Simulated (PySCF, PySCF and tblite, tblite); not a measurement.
# C₆H₈FNO: a path driven as rotation about a bond, and NMR exchange, part 3 of 3

PySCF and tblite. Atoms count from 0. The steps go on from the part before.

## (12) Shieldings, start: HSE06/pcSseg-1

Job settings and geometry (Å):

```
{"job": {"kind": "nmr", "xc": "HSE06", "basis": "pcSseg-1", "pop": false}, "charge": 0, "multiplicity": 1}
C     -0.391659     0.988395    -1.428054
C     -0.158427     0.174922    -0.203363
C     -1.156362    -0.523077     0.546478
N     -2.520818    -0.480251     0.303907
C     -0.495085    -1.134364     1.573402
O      0.830326    -0.867178     1.512371
C      1.024467    -0.074474     0.435565
C      2.413773     0.369368     0.138260
F      2.857799    -0.137837    -1.068211
H      0.542011     1.411100    -1.786909
H     -0.813599     0.370412    -2.221100
H     -1.092446     1.795480    -1.216940
H     -3.036828    -1.233325     0.733638
H     -2.752770    -0.359781    -0.671224
H     -0.836985    -1.747571     2.381831
H      2.484384     1.459621     0.050627
H      3.095219     0.000590     0.909814
```

The log of the run:

```text
coarse grid: 14712 points
cycle   1  E = -462.5719395606  dE =  1.559e+00  |g| = 6.459e-01  |ddm| = 4.020e+00
cycle   2  E = -462.5128650103  dE =  5.907e-02  |g| = 9.005e-01  |ddm| = 1.286e+00
cycle   3  E = -462.6490818035  dE = -1.362e-01  |g| = 1.153e-01  |ddm| = 7.667e-01
cycle   4  E = -462.6511436931  dE = -2.062e-03  |g| = 5.647e-02  |ddm| = 1.407e-01
cycle   5  E = -462.6517716382  dE = -6.279e-04  |g| = 2.149e-02  |ddm| = 6.824e-02
cycle   6  E = -462.6518792767  dE = -1.076e-04  |g| = 5.023e-03  |ddm| = 2.490e-02
cycle   7  E = -462.6518837389  dE = -4.462e-06  |g| = 2.181e-03  |ddm| = 5.861e-03
final grid: 144032 points
cycle   8  E = -462.7226922446  dE = -4.754e-05  |g| = 1.123e-02  |ddm| = 4.425e-02
cycle   9  E = -462.7226599625  dE =  3.228e-05  |g| = 1.734e-02  |ddm| = 2.270e-02
cycle  10  E = -462.7227148528  dE = -5.489e-05  |g| = 1.848e-03  |ddm| = 1.432e-02
cycle  11  E = -462.7227156821  dE = -8.293e-07  |g| = 3.884e-04  |ddm| = 1.876e-03
cycle  12  E = -462.7227157115  dE = -2.944e-08  |g| = 1.665e-04  |ddm| = 5.186e-04
cycle  13  E = -462.7227157168  dE = -5.245e-09  |g| = 5.169e-05  |ddm| = 1.812e-04
cycle  14  E = -462.7227157173  dE = -5.635e-10  |g| = 1.752e-05  |ddm| = 6.170e-05
converged SCF energy = -462.7227157173

GIAO shielding tensors (ppm)
atom      isotropic    diamagn.    paramagn.     s11        s22        s33       span
  0 C      177.231     245.769     -68.537    164.291    180.016    187.387     23.096
  1 C       66.025     263.171    -197.146     -5.963     52.652    151.386    157.349
  2 C       43.406     256.205    -212.799    -28.958     29.148    130.027    158.984
  3 N      218.092     316.985     -98.893    196.986    208.501    248.790     51.804
  4 C       58.392     252.398    -194.006      2.366     67.304    105.507    103.141
  5 O       61.042     400.405    -339.363    -51.732      1.699    233.159    284.890
  6 C       33.639     261.039    -227.400    -29.738     34.948     95.705    125.442
  7 C      106.308     237.628    -131.319     74.425     87.339    157.160     82.735
  8 F      406.820     473.579     -66.760    354.585    397.730    468.144    113.559
  9 H       29.093      29.851      -0.758     23.477     29.169     34.633     11.156
 10 H       29.731      29.536       0.195     25.314     27.594     36.286     10.972
 11 H       29.689      29.293       0.396     25.001     27.591     36.474     11.473
 12 H       28.901      30.489      -1.588     21.229     27.395     38.080     16.852
 13 H       29.014      32.801      -3.787     21.159     29.095     36.787     15.628
 14 H       24.680      31.838      -7.159     21.700     25.688     26.652      4.952
 15 H       25.982      28.031      -2.049     22.853     26.070     29.023      6.170
 16 H       26.206      26.325      -0.119     21.672     26.897     30.051      8.378
```

Run time: 55 s. Hardware: 1 thread of Arm Neoverse V1, shared host; peak memory 1 GiB.

Key values: HOMO -5.44 eV, LUMO -0.17 eV; dipole 2.26 D.

## (13) Single-point energy, saddle of leg 1: HSE06/pcSseg-1

Job settings and geometry (Å):

```
{"job": {"kind": "sp", "xc": "HSE06", "basis": "pcSseg-1", "pop": false}, "charge": 0, "multiplicity": 1}
C     -0.359077     1.083158    -1.419044
C     -0.144151     0.192589    -0.248667
C     -1.139369    -0.602094     0.396241
N     -2.497771    -0.643195    -0.004907
C     -0.500786    -1.255300     1.413004
O      0.802132    -0.929956     1.441431
C      1.015954    -0.048826     0.434256
C      2.394736     0.470557     0.230516
F      2.958895    -0.047260    -0.920321
H      0.306509     0.807680    -2.234726
H     -1.390628     0.991563    -1.746577
H     -0.159178     2.120701    -1.153714
H     -3.105749    -0.333608     0.746585
H     -2.771163    -1.588621    -0.253151
H     -0.849673    -1.948213     2.154238
H      2.398990     1.558667     0.103527
H      3.040329     0.172158     1.061309
```

The log of the run:

```text
coarse grid: 14712 points
cycle   1  E = -462.5672184110  dE =  1.533e+00  |g| = 6.508e-01  |ddm| = 4.014e+00
cycle   2  E = -462.5059140646  dE =  6.130e-02  |g| = 9.046e-01  |ddm| = 1.341e+00
cycle   3  E = -462.6466487002  dE = -1.407e-01  |g| = 9.450e-02  |ddm| = 7.828e-01
cycle   4  E = -462.6481512016  dE = -1.503e-03  |g| = 3.824e-02  |ddm| = 1.028e-01
cycle   5  E = -462.6484485491  dE = -2.973e-04  |g| = 1.263e-02  |ddm| = 4.262e-02
cycle   6  E = -462.6484770743  dE = -2.853e-05  |g| = 5.796e-03  |ddm| = 1.622e-02
cycle   7  E = -462.6484846986  dE = -7.624e-06  |g| = 1.274e-03  |ddm| = 5.618e-03
final grid: 144032 points
cycle   8  E = -462.7187147958  dE = -4.892e-05  |g| = 1.130e-02  |ddm| = 4.479e-02
cycle   9  E = -462.7186907888  dE =  2.401e-05  |g| = 1.657e-02  |ddm| = 2.066e-02
cycle  10  E = -462.7187355227  dE = -4.473e-05  |g| = 1.271e-03  |ddm| = 1.252e-02
cycle  11  E = -462.7187358709  dE = -3.482e-07  |g| = 3.283e-04  |ddm| = 1.262e-03
cycle  12  E = -462.7187358899  dE = -1.903e-08  |g| = 1.808e-04  |ddm| = 4.588e-04
cycle  13  E = -462.7187358904  dE = -4.760e-10  |g| = 2.791e-05  |ddm| = 1.869e-04
converged SCF energy = -462.7187358904
```

Run time: 31 s. Hardware: 1 thread of Arm Neoverse V1, shared host; peak memory 0.67 GiB.

This run: HOMO -6.10 eV, LUMO -0.45 eV; dipole 2.71 D.

## (14) Shieldings, end: HSE06/pcSseg-1

Job settings and geometry (Å):

```
{"job": {"kind": "nmr", "xc": "HSE06", "basis": "pcSseg-1", "pop": false}, "charge": 0, "multiplicity": 1}
C     -0.407562     1.082169    -1.355670
C     -0.155749     0.149694    -0.222492
C     -1.130768    -0.672544     0.424910
N     -2.460040    -0.790460     0.050549
C     -0.458771    -1.356176     1.397935
O      0.854452    -1.026896     1.390837
C      1.026685    -0.111492     0.412204
C      2.397619     0.428049     0.196693
F      2.866041     0.124641    -1.066430
H      0.528532     1.485138    -1.730077
H     -0.909621     0.556666    -2.166375
H     -1.044637     1.909475    -1.038900
H     -2.842768     0.048774    -0.358890
H     -3.055859    -1.182925     0.763633
H     -0.780538    -2.079528     2.118893
H      2.423716     1.521471     0.272708
H      3.090667    -0.022887     0.912348
```

The log of the run:

```text
coarse grid: 14712 points
cycle   1  E = -462.5714065767  dE =  1.560e+00  |g| = 6.463e-01  |ddm| = 4.022e+00
cycle   2  E = -462.5115073103  dE =  5.990e-02  |g| = 9.026e-01  |ddm| = 1.320e+00
cycle   3  E = -462.6488420815  dE = -1.373e-01  |g| = 1.149e-01  |ddm| = 7.889e-01
cycle   4  E = -462.6508927914  dE = -2.051e-03  |g| = 5.603e-02  |ddm| = 1.405e-01
cycle   5  E = -462.6515154462  dE = -6.227e-04  |g| = 2.139e-02  |ddm| = 6.795e-02
cycle   6  E = -462.6516206214  dE = -1.052e-04  |g| = 5.081e-03  |ddm| = 2.481e-02
cycle   7  E = -462.6516261197  dE = -5.498e-06  |g| = 2.188e-03  |ddm| = 5.953e-03
final grid: 144032 points
cycle   8  E = -462.7224114611  dE = -4.633e-05  |g| = 1.174e-02  |ddm| = 4.171e-02
cycle   9  E = -462.7223766065  dE =  3.485e-05  |g| = 1.813e-02  |ddm| = 2.386e-02
cycle  10  E = -462.7224354371  dE = -5.883e-05  |g| = 1.863e-03  |ddm| = 1.502e-02
cycle  11  E = -462.7224362888  dE = -8.517e-07  |g| = 3.890e-04  |ddm| = 1.900e-03
cycle  12  E = -462.7224363358  dE = -4.704e-08  |g| = 1.608e-04  |ddm| = 5.180e-04
cycle  13  E = -462.7224363242  dE =  1.165e-08  |g| = 4.564e-05  |ddm| = 1.714e-04
cycle  14  E = -462.7224363246  dE = -4.007e-10  |g| = 1.953e-05  |ddm| = 5.834e-05
converged SCF energy = -462.7224363246

GIAO shielding tensors (ppm)
atom      isotropic    diamagn.    paramagn.     s11        s22        s33       span
  0 C      177.728     245.952     -68.224    164.468    180.877    187.840     23.372
  1 C       66.234     263.053    -196.819     -5.808     53.012    151.499    157.306
  2 C       43.433     256.127    -212.694    -28.940     29.276    129.962    158.902
  3 N      217.855     317.048     -99.193    196.800    207.225    249.540     52.740
  4 C       58.548     252.357    -193.808      2.666     67.834    105.144    102.478
  5 O       61.447     400.408    -338.961    -50.813      2.052    233.103    283.916
  6 C       33.645     261.086    -227.441    -29.857     35.047     95.744    125.600
  7 C      105.934     237.698    -131.765     74.091     87.197    156.512     82.420
  8 F      409.529     473.471     -63.942    356.576    401.146    470.863    114.286
  9 H       29.024      29.746      -0.722     23.160     29.221     34.693     11.533
 10 H       29.569      29.385       0.184     25.010     27.809     35.889     10.879
 11 H       29.895      29.532       0.363     25.365     27.462     36.857     11.492
 12 H       29.023      32.790      -3.767     21.083     29.100     36.885     15.802
 13 H       28.900      30.491      -1.591     21.257     27.393     38.051     16.793
 14 H       24.692      31.842      -7.150     21.700     25.725     26.650      4.951
 15 H       25.980      28.090      -2.110     22.870     26.101     28.969      6.099
 16 H       26.196      26.333      -0.137     21.588     26.942     30.059      8.471
```

Wall time 55 s (1 thread of Arm Neoverse V1, shared host); peak memory 1 GiB.

In short: HOMO -5.43 eV, LUMO -0.16 eV; dipole 3.29 D.

## (15) Single-point energy: HSE06/pcSseg-1

Job settings and geometry (Å):

```
{"job": {"kind": "sp", "xc": "HSE06", "basis": "pcSseg-1", "pop": false}, "charge": 0, "multiplicity": 1}
C     -0.326836     1.085594    -1.453676
C     -0.133139     0.205218    -0.268766
C     -1.151861    -0.542484     0.408680
N     -2.533594    -0.610287     0.113114
C     -0.523009    -1.198070     1.424266
O      0.791462    -0.922434     1.427158
C      1.025089    -0.068118     0.401626
C      2.423881     0.396830     0.187571
F      2.900429    -0.000499    -1.045948
H      0.631191     1.386656    -1.866861
H     -0.888198     0.560696    -2.226301
H     -0.888430     1.979079    -1.177054
H     -2.674329    -0.941578    -0.836998
H     -2.955011     0.311875     0.176547
H     -0.896898    -1.860647     2.177581
H      2.498375     1.490469     0.201537
H      3.081431    -0.042444     0.942855
```

The log of the run:

```text
coarse grid: 14712 points
cycle   1  E = -462.5688009440  dE =  1.533e+00  |g| = 6.479e-01  |ddm| = 3.991e+00
cycle   2  E = -462.5111310718  dE =  5.767e-02  |g| = 8.943e-01  |ddm| = 1.340e+00
cycle   3  E = -462.6466431618  dE = -1.355e-01  |g| = 1.084e-01  |ddm| = 7.973e-01
cycle   4  E = -462.6485464796  dE = -1.903e-03  |g| = 4.819e-02  |ddm| = 1.297e-01
cycle   5  E = -462.6490113461  dE = -4.649e-04  |g| = 1.728e-02  |ddm| = 5.694e-02
cycle   6  E = -462.6490757675  dE = -6.442e-05  |g| = 5.725e-03  |ddm| = 2.096e-02
cycle   7  E = -462.6490821677  dE = -6.400e-06  |g| = 1.964e-03  |ddm| = 5.839e-03
final grid: 144032 points
cycle   8  E = -462.7194992002  dE = -4.808e-05  |g| = 1.135e-02  |ddm| = 4.287e-02
cycle   9  E = -462.7194715244  dE =  2.768e-05  |g| = 1.718e-02  |ddm| = 2.284e-02
cycle  10  E = -462.7195215967  dE = -5.007e-05  |g| = 1.548e-03  |ddm| = 1.406e-02
cycle  11  E = -462.7195221638  dE = -5.670e-07  |g| = 3.787e-04  |ddm| = 1.629e-03
cycle  12  E = -462.7195222481  dE = -8.437e-08  |g| = 1.769e-04  |ddm| = 5.164e-04
cycle  13  E = -462.7195221990  dE =  4.914e-08  |g| = 5.065e-05  |ddm| = 1.751e-04
cycle  14  E = -462.7195221995  dE = -4.677e-10  |g| = 1.698e-05  |ddm| = 5.422e-05
converged SCF energy = -462.7195221995
```

Run time: 34 s. Hardware: 1 thread of Arm Neoverse V1, shared host; peak memory 0.67 GiB.

Key values: HOMO -6.14 eV, LUMO -0.29 eV; dipole 2.14 D.

## (16) Second level: HSE06/pcSseg-1 + D3(BJ)

Job settings and geometry (Å):

```
{"job": {"smiles": "Cc1c(N)coc1CF", "charge": 0, "mult": 1, "motion": "rotation", "what": "aryl amine", "atoms": [2, 3], "drives": [{"terms": [["t", [1, 2, 3, 12], 0.25], ["t", [1, 2, 3, 13], 0.25], ["t", [4, 2, 3, 12], 0.25], ["t", [4, 2, 3, 13], 0.25]], "by": 180, "n": 12}], "flip": [2, 3], "study": "path", "level": {"kind": "nmr", "xc": "HSE06", "basis": "pcSseg-1", "wide": true}, "fields": [200, 400, 500], "first": 1, "seed": 539, "kind": "pathvar"}, "charge": 0, "multiplicity": 1}
C     -0.391659     0.988395    -1.428054
C     -0.158427     0.174922    -0.203363
C     -1.156362    -0.523077     0.546478
N     -2.520818    -0.480251     0.303907
C     -0.495085    -1.134364     1.573402
O      0.830326    -0.867178     1.512371
C      1.024467    -0.074474     0.435565
C      2.413773     0.369368     0.138260
F      2.857799    -0.137837    -1.068211
H      0.542011     1.411100    -1.786909
H     -0.813599     0.370412    -2.221100
H     -1.092446     1.795480    -1.216940
H     -3.036828    -1.233325     0.733638
H     -2.752770    -0.359781    -0.671224
H     -0.836985    -1.747571     2.381831
H      2.484384     1.459621     0.050627
H      3.095219     0.000590     0.909814
```

The log of the run:

```text
stationary points (kcal/mol above the start)
  n  kind          group   xTB      DFT    lowest mode
  0  minimum      C1       0.00     0.00      43.7
  1  saddle       C1       5.36     2.52    -289.1
  2  saddle       C1       5.47     1.98    -250.5
  3  minimum      C1       0.21     0.17      43.8

GFN2-xTB energies: T/K, barrier G, reaction G (kcal/mol), k forward, k back (1/s)
 150.00     5.03     0.20   2.67e+05   5.18e+05
 200.00     5.06     0.20    2.3e+07   3.77e+07
 250.00     5.11     0.20   3.35e+08   4.96e+08
 298.15     5.18     0.19   1.89e+09   2.61e+09
 350.00     5.27     0.19   7.11e+09   9.33e+09
 400.00     5.38     0.19   1.84e+10   2.32e+10
 500.00     5.64     0.18   6.91e+10   8.25e+10

PBE0/pcSseg-1 + D3(BJ) energies: T/K, barrier G, reaction G (kcal/mol), k forward, k back (1/s)
 150.00     1.59     0.17    1.7e+10   2.97e+10
 200.00     1.62     0.16   8.62e+10    1.3e+11
 250.00     1.67     0.16   2.33e+11   3.24e+11
 298.15     1.74     0.16   4.47e+11   5.85e+11
 350.00     1.83     0.16   7.37e+11   9.23e+11
 400.00     1.94     0.15   1.06e+12   1.28e+12
 500.00     2.21     0.14   1.74e+12   2.01e+12

HSE06/pcSseg-1 + D3(BJ) energies: T/K, barrier G, reaction G (kcal/mol), k forward, k back (1/s)
 150.00     1.60     0.17   1.66e+10   2.91e+10
 200.00     1.63     0.17   8.51e+10   1.29e+11
 250.00     1.68     0.16   2.31e+11   3.22e+11
 298.15     1.75     0.16   4.44e+11   5.83e+11
 350.00     1.84     0.16   7.35e+11   9.22e+11
 400.00     1.95     0.15   1.05e+12   1.28e+12
 500.00     2.22     0.14   1.74e+12   2.01e+12
```

Run time: 5.1 min. Hardware: 1 thread of Arm Neoverse V1, shared host; peak memory 1 GiB. This counts the runs that the step sums up.

Barriers by level (kcal/mol; entropies in cal/(mol K)). Zero-point and thermal terms come from xTB in every row. ΔG‡ leaves symmetry out; the rate counts one path and all 2 saddles; effective ΔG‡, where given, is the barrier that would give that rate by Eyring's equation alone:

| level | ΔE‡ | with zero-point | ΔH‡ | ΔS‡ | ΔG‡ (298 K) | ΔE of reaction | k at 298 K (1/s) | effective ΔG‡ |
| --- | --- | --- | --- | --- | --- | --- | --- | --- |
| GFN2-xTB | 5.36 | 5.02 | 4.72 | -1.5 | 5.18 | 0.21 | 1.9e+09 | 4.80 |
| PBE0/pcSseg-1 + D3(BJ) | 1.97 | 1.60 | 1.32 | -1.4 | 1.74 | 0.17 | 4.5e+11 | 1.56 |
| HSE06/pcSseg-1 + D3(BJ) | 1.98 | 1.61 | 1.33 | -1.4 | 1.75 | 0.18 | 4.4e+11 | 1.56 |

## (17) Results

What follows sums up all 3 parts.

| quantity | value |
| --- | --- |
| barrier (PBE0/pcSseg-1 + D3(BJ)) | ΔE‡ 2.0, ΔG‡(298 K) 1.7 kcal/mol |
| barrier (GFN2-xTB) | ΔE‡ 5.4 kcal/mol |
| rate at 298 K | 4.5e+11 s⁻¹ |
| end of the path | 0.2 kcal/mol from the start |

**Reading.** DFT puts the top 2.0 kcal/mol above the start (xTB: 5.4); the rate from the DFT barrier is 4.5e+11 s⁻¹ at 298 K. An error of 1.4 kcal/mol changes that rate tenfold.
